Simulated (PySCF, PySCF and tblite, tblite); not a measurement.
# C₆H₉FS: conformers and averaged spectra, part 2 of 2

PySCF and tblite. Atoms count from 0. The steps go on from the part before.

## 6. Shieldings, conformer 3: PBE0/pcSseg-1

What the job is given:

```
{"job": {"xc": "PBE0", "basis": "pcSseg-1", "kind": "nmr", "pop": false}, "charge": 0, "multiplicity": 1}
C      2.787177    -0.162216     0.352659
C      1.539826    -0.068421     0.770096
C      0.476704     0.713259     0.061109
C     -0.649216    -0.188901    -0.443553
F     -0.105857    -1.143967    -1.286185
C     -1.508882    -0.820760     0.654232
S     -2.885295     0.337642     0.320265
C     -1.788425     0.575725    -1.123935
H      3.522110    -0.740294     0.885324
H      3.126377     0.336340    -0.540181
H      1.224295    -0.584157     1.667080
H      0.033708     1.450494     0.735769
H      0.909280     1.232490    -0.796723
H     -1.795336    -1.844753     0.421580
H     -1.124785    -0.754514     1.667993
H     -1.591350     1.618747    -1.358024
H     -2.177329     0.055319    -1.997416
```

The log of the run:

```text
coarse grid: 14808 points
cycle   1  E = -731.3515133411  dE =  1.024e+00  |g| = 5.533e-01  |ddm| = 3.745e+00
cycle   2  E = -731.3184618024  dE =  3.305e-02  |g| = 7.473e-01  |ddm| = 9.927e-01
cycle   3  E = -731.4123136945  dE = -9.385e-02  |g| = 8.923e-02  |ddm| = 5.826e-01
cycle   4  E = -731.4137908844  dE = -1.477e-03  |g| = 3.268e-02  |ddm| = 9.695e-02
cycle   5  E = -731.4140201881  dE = -2.293e-04  |g| = 1.001e-02  |ddm| = 3.688e-02
cycle   6  E = -731.4140431426  dE = -2.295e-05  |g| = 3.608e-03  |ddm| = 1.241e-02
cycle   7  E = -731.4140461501  dE = -3.008e-06  |g| = 7.439e-04  |ddm| = 3.075e-03
final grid: 138952 points
cycle   8  E = -731.4734231433  dE = -4.437e-05  |g| = 1.042e-02  |ddm| = 3.591e-02
cycle   9  E = -731.4734008739  dE =  2.227e-05  |g| = 1.448e-02  |ddm| = 2.155e-02
cycle  10  E = -731.4734489227  dE = -4.805e-05  |g| = 1.449e-03  |ddm| = 1.368e-02
cycle  11  E = -731.4734493660  dE = -4.433e-07  |g| = 2.878e-04  |ddm| = 1.453e-03
cycle  12  E = -731.4734493812  dE = -1.518e-08  |g| = 1.273e-04  |ddm| = 3.183e-04
cycle  13  E = -731.4734493851  dE = -3.869e-09  |g| = 3.440e-05  |ddm| = 1.319e-04
cycle  14  E = -731.4734493854  dE = -2.951e-10  |g| = 8.296e-06  |ddm| = 4.374e-05
converged SCF energy = -731.4734493854

GIAO shielding tensors (ppm)
atom      isotropic    diamagn.    paramagn.     s11        s22        s33       span
  0 C       59.675     252.396    -192.720    -56.582     77.806    157.802    214.384
  1 C       47.758     255.917    -208.159    -74.851     53.081    165.044    239.895
  2 C      139.996     248.475    -108.479    121.353    141.269    157.366     36.013
  3 C       91.433     239.420    -147.987     69.063     72.455    132.781     63.718
  4 F      298.825     477.683    -178.857    231.665    315.651    349.160    117.496
  5 C      144.675     251.129    -106.453    126.945    133.171    173.910     46.966
  6 S      617.780    1054.611    -436.831    343.794    568.480    941.066    597.272
  7 C      142.274     251.903    -109.629    125.257    130.369    171.196     45.939
  8 H       26.195      28.530      -2.335     22.939     25.231     30.415      7.476
  9 H       26.132      30.950      -4.819     22.239     25.516     30.641      8.402
 10 H       25.549      31.627      -6.079     22.688     24.224     29.734      7.046
 11 H       28.682      30.733      -2.051     25.051     28.987     32.008      6.957
 12 H       29.474      32.422      -2.949     25.944     29.241     33.236      7.292
 13 H       27.872      29.844      -1.971     23.850     27.098     32.669      8.819
 14 H       28.524      30.818      -2.294     24.908     26.831     33.834      8.926
 15 H       28.806      30.220      -1.414     25.653     26.513     34.251      8.598
 16 H       27.763      29.772      -2.009     23.769     26.787     32.732      8.963
```

Run time: 26 s. Hardware: 1 thread of Arm Neoverse V1, shared host.

In short: HOMO -6.62 eV, LUMO 0.02 eV; dipole 1.11 D.

## 7. Shieldings, conformer 4: PBE0/pcSseg-1

What the job is given:

```
{"job": {"xc": "PBE0", "basis": "pcSseg-1", "kind": "nmr", "pop": false}, "charge": 0, "multiplicity": 1}
C      2.265849     0.404752     0.524268
C      1.204603     0.802107     1.199250
C     -0.219979     0.799001     0.725222
C     -0.489388     0.045762    -0.571693
F      0.157741     0.677374    -1.620433
C     -0.173025    -1.450762    -0.506492
S     -1.946315    -1.871234    -0.341792
C     -1.983847    -0.119256    -0.865923
H      3.251373     0.459073     0.954276
H      2.209775     0.025002    -0.480699
H      1.318508     1.194038     2.202291
H     -0.850079     0.356238     1.501975
H     -0.544401     1.836365     0.588750
H      0.229198    -1.837163    -1.441231
H      0.433552    -1.772507     0.335275
H     -2.660928     0.501786    -0.285110
H     -2.209633    -0.038545    -1.927845
```

The log of the run:

```text
coarse grid: 14808 points
cycle   1  E = -731.3533979848  dE =  1.029e+00  |g| = 5.431e-01  |ddm| = 3.766e+00
cycle   2  E = -731.3263798335  dE =  2.702e-02  |g| = 7.167e-01  |ddm| = 9.533e-01
cycle   3  E = -731.4120302953  dE = -8.565e-02  |g| = 8.603e-02  |ddm| = 5.536e-01
cycle   4  E = -731.4133597686  dE = -1.329e-03  |g| = 3.042e-02  |ddm| = 9.138e-02
cycle   5  E = -731.4135576841  dE = -1.979e-04  |g| = 7.024e-03  |ddm| = 3.299e-02
cycle   6  E = -731.4135682214  dE = -1.054e-05  |g| = 3.342e-03  |ddm| = 1.101e-02
cycle   7  E = -731.4135708137  dE = -2.592e-06  |g| = 6.338e-04  |ddm| = 2.899e-03
final grid: 138952 points
cycle   8  E = -731.4729523614  dE = -4.770e-05  |g| = 1.006e-02  |ddm| = 3.723e-02
cycle   9  E = -731.4729300381  dE =  2.232e-05  |g| = 1.414e-02  |ddm| = 2.158e-02
cycle  10  E = -731.4729768045  dE = -4.677e-05  |g| = 1.282e-03  |ddm| = 1.379e-02
cycle  11  E = -731.4729771386  dE = -3.341e-07  |g| = 2.732e-04  |ddm| = 1.282e-03
cycle  12  E = -731.4729771527  dE = -1.414e-08  |g| = 7.714e-05  |ddm| = 3.113e-04
cycle  13  E = -731.4729771539  dE = -1.212e-09  |g| = 3.440e-05  |ddm| = 1.341e-04
cycle  14  E = -731.4729771542  dE = -2.333e-10  |g| = 5.044e-06  |ddm| = 2.949e-05
converged SCF energy = -731.4729771542

GIAO shielding tensors (ppm)
atom      isotropic    diamagn.    paramagn.     s11        s22        s33       span
  0 C       62.969     255.431    -192.462    -49.625     70.033    168.499    218.124
  1 C       47.568     254.664    -207.096    -72.279     57.132    157.852    230.131
  2 C      144.193     249.784    -105.592    130.633    138.835    163.110     32.477
  3 C       90.635     240.534    -149.899     64.643     71.516    135.744     71.101
  4 F      304.172     477.185    -173.013    239.162    317.241    356.113    116.952
  5 C      144.507     251.306    -106.799    125.649    133.660    174.211     48.562
  6 S      605.669    1054.817    -449.148    325.639    563.230    928.139    602.500
  7 C      142.049     252.098    -110.049    127.031    128.363    170.754     43.722
  8 H       26.167      28.250      -2.083     23.960     25.188     29.355      5.394
  9 H       26.278      32.862      -6.584     23.395     24.092     31.347      7.952
 10 H       25.717      29.524      -3.807     23.422     26.045     27.685      4.263
 11 H       28.804      31.121      -2.318     24.512     29.405     32.493      7.981
 12 H       29.114      30.339      -1.224     25.277     28.271     33.796      8.519
 13 H       27.804      30.308      -2.503     23.411     27.487     32.515      9.103
 14 H       28.296      31.212      -2.916     24.427     27.534     32.926      8.500
 15 H       28.864      30.201      -1.337     25.946     26.255     34.391      8.444
 16 H       27.742      29.928      -2.186     23.938     26.731     32.557      8.619
```

It took 26 s on 1 thread of Arm Neoverse V1, shared host.

Key values: HOMO -6.58 eV, LUMO 0.11 eV; dipole 1.22 D.

## 8. Averages: properties at PBE0/pcSseg-1

What the job is given:

```
{"job": {"study": "conf", "smiles": "C=CCC1(F)CSC1", "search": {"seed": 5830, "n_embed": 90, "ff_keep": 18, "window": 3.0, "nmax": 10, "temps": [220, 260, 298.15, 340, 380], "t_ref": 298.15, "order": 0.002}, "level": {"nmr": {"xc": "PBE0", "basis": "pcSseg-1"}}, "kind": "conf"}, "charge": 0, "multiplicity": 1}
C      2.442818    -0.948548     0.280807
C      1.683977    -0.155202    -0.450559
C      0.623150     0.741315     0.109683
C     -0.759914     0.357355    -0.415846
F     -0.782206     0.540657    -1.788401
C     -1.202863    -1.049767    -0.012744
S     -2.318093    -0.380636     1.274412
C     -1.906989     1.096789     0.276364
H      3.191775    -1.583615    -0.159739
H      2.355989    -0.986828     1.354928
H      1.781286    -0.130473    -1.527207
H      0.605659     0.680584     1.199096
H      0.818308     1.775770    -0.187456
H     -1.769977    -1.553078    -0.793592
H     -0.420260    -1.699549     0.370373
H     -1.630382     1.966888     0.866245
H     -2.719275     1.340370    -0.406274
```

The log of the run:

```text
conformer  sym    E(xTB)   E(DFT)   G(298.15 K)  weight  dipole/D
    1     C1      0.133    0.000    0.000   0.7565    1.113
    2     C1      0.000    0.849    1.010   0.1375    1.112
    3     C1      1.006    1.579    1.508   0.0594    1.106
    4     C1      1.528    1.493    1.652   0.0466    1.224

mean shielding (ppm) by class
class atoms           220 K      260 K   298.15 K      340 K      380 K
  0 C  0             60.083     60.164     60.238     60.311     60.374
  1 C  1             44.864     44.986     45.102     45.221     45.325
  2 C  2            140.302    140.315    140.336    140.366    140.397
  3 C  3             91.231     91.225     91.219     91.213     91.206
  4 F  4            305.596    305.097    304.668     304.26     303.93
  5 C  5,7          144.302    144.281    144.258    144.233     144.21
  6 S  6             621.98    621.966    621.894    621.772    621.634
  7 H  8             26.126     26.131     26.135      26.14     26.143
  8 H  9              26.15      26.15     26.151     26.151     26.152
  9 H  10            25.447     25.444     25.443     25.444     25.445
 10 H  11,12          29.09     29.097     29.102     29.107      29.11
 11 H  13,16         27.907       27.9     27.893     27.886     27.881
 12 H  14,15         28.654     28.654     28.654     28.654     28.653
```

The search (ETKDG and KDG, MMFF94s, GFN2-xTB) embedded 90 structures, kept 8 distinct ones after the force field and 4 after xTB; 4 were carried on (window 3.0 kcal/mol at the search's own energies). Energies: PBE0/pcSseg-1 with D3(BJ).

Conformer by conformer (298 K):

| no. | group | mirror pair | ΔE xTB | ΔE DFT | ΔG | weight (%) | μ (D) | C0–C1–C2–C3 (°) | C1–C2–C3–F4 (°) | A, B, C (GHz) |
| --- | --- | --- | --- | --- | --- | --- | --- | --- | --- | --- |
| 1 | C1 | yes | 0.13 | 0.00 | 0.00 | 75.7 | 1.11 | -118 | -63 | 2.77, 1.20, 1.00 |
| 2 | C1 | yes | 0.00 | 0.85 | 1.01 | 13.8 | 1.11 | 114 | -176 | 2.13, 1.57, 1.11 |
| 3 | C1 | yes | 1.01 | 1.58 | 1.51 | 5.9 | 1.11 | 116 | -58 | 3.77, 1.01, 0.95 |
| 4 | C1 | yes | 1.53 | 1.49 | 1.65 | 4.7 | 1.22 | 11 | -65 | 3.17, 1.17, 1.09 |

Energies in kcal/mol. ΔG holds xTB vibrations and rotation, symmetry numbers and mirror pairs.

Weights (%) by temperature:

| no. | 220 K | 260 K | 298 K | 340 K | 380 K |
| --- | --- | --- | --- | --- | --- |
| 1 | 86.3 | 80.7 | 75.7 | 70.6 | 66.4 |
| 2 | 9.0 | 11.6 | 13.8 | 15.6 | 17.0 |
| 3 | 2.7 | 4.3 | 5.9 | 7.6 | 9.1 |
| 4 | 2.0 | 3.3 | 4.7 | 6.2 | 7.5 |

Other ways of weighting, at the same temperature:

| scheme | 1 | 2 | 3 | 4 | mean μ (D) |
| --- | --- | --- | --- | --- | --- |
| DFT free energy | 76 | 14 | 6 | 5 | 1.12 |
| DFT energy, symmetry counted | 72 | 17 | 5 | 6 | 1.12 |
| DFT energy alone | 72 | 17 | 5 | 6 | 1.12 |
| xTB energy, symmetry counted | 39 | 49 | 9 | 4 | 1.12 |
| xTB free energy | 44 | 42 | 11 | 3 | 1.11 |
| lowest conformer only | 100 | 0 | 0 | 0 | 1.11 |
| equal weights | 25 | 25 | 25 | 25 | 1.14 |
| conformers found from three starts alone | 0 | 0 | 56 | 44 | 1.16 |

Shifts against references run at the same level ($^{19}$F CFCl3 170.9, $^{13}$C TMS 186.9, $^{33}$S CS2 504, $^{1}$H TMS 31.72 ppm of shielding), by class of atoms, at 298 K:

| atoms | environment | no. 1 | no. 2 | no. 3 | average |
| --- | --- | --- | --- | --- | --- |
| C1 | alkene CH | 142.3 | 141.1 | 139.2 | 141.8 |
| C0 | terminal =CH2 carbon | 127.0 | 125.4 | 127.3 | 126.7 |
| C3 | fully substituted sp3 carbon bonded to F | 95.7 | 95.7 | 95.5 | 95.7 |
| C2 | allylic sp3 CH2 | 46.6 | 47.8 | 46.9 | 46.6 |
| C5, C7 | sp3 CH2 bonded to S | 42.6 | 42.4 | 43.5 | 42.7 |
| H10 | hydrogen on an alkene CH | 6.25 | 6.53 | 6.17 | 6.27 |
| H8 | hydrogen on a terminal =CH2 carbon | 5.61 | 5.49 | 5.52 | 5.58 |
| H9 | hydrogen on a terminal =CH2 carbon | 5.56 | 5.61 | 5.58 | 5.57 |
| H13, H16 | hydrogen on an sp3 CH2 bonded to S | 3.79 | 3.92 | 3.90 | 3.82 |
| H14, H15 | hydrogen on an sp3 CH2 bonded to S | 3.06 | 3.04 | 3.05 | 3.06 |
| H11, H12 | hydrogen on an allylic sp3 CH2 | 2.65 | 2.34 | 2.64 | 2.61 |
| F4 | fluorine on an sp3 carbon | -136.0 | -123.7 | -127.9 | -133.7 |
| S6 | sulfide sulfur | -118 | -127 | -114 | -118 |

Effective distances for nuclear Overhauser effects, ⟨r⁻⁶⟩^(−1/6) over all pairs of two classes (Å): H8···H9 1.83; H13···H14 2.00; H8···H10 2.44; H9···H11 2.69; H10···H11 2.69; H11···H14 2.79; H9···H10 3.06; H10···H14 3.22.

## 9. Results

This closing draws on all 2 parts.

```
                                quantity                                                value
                              conformers  4; the first in weight is no. 1 (C1), 76 % at 298 K
                 root-mean-square dipole                                               1.12 D
averaged $^{13}$C shifts (PBE0/pcSseg-1)                   141.8, 126.7, 95.7, 46.6, 42.7 ppm
 averaged $^{1}$H shifts (PBE0/pcSseg-1)               6.27, 5.58, 5.57, 3.82, 3.06, 2.61 ppm
averaged $^{19}$F shifts (PBE0/pcSseg-1)                                           -133.7 ppm
```

**Reading.** At 298 K conformer 1 holds 76 % of the ensemble (86 % at 220 K, 66 % at 380 K). xTB puts no. 2 lowest, DFT no. 1. Among conformers over 5 %, H10 differs by 0.36 ppm, while the average moves by 0.00 ppm from 220 to 380 K.
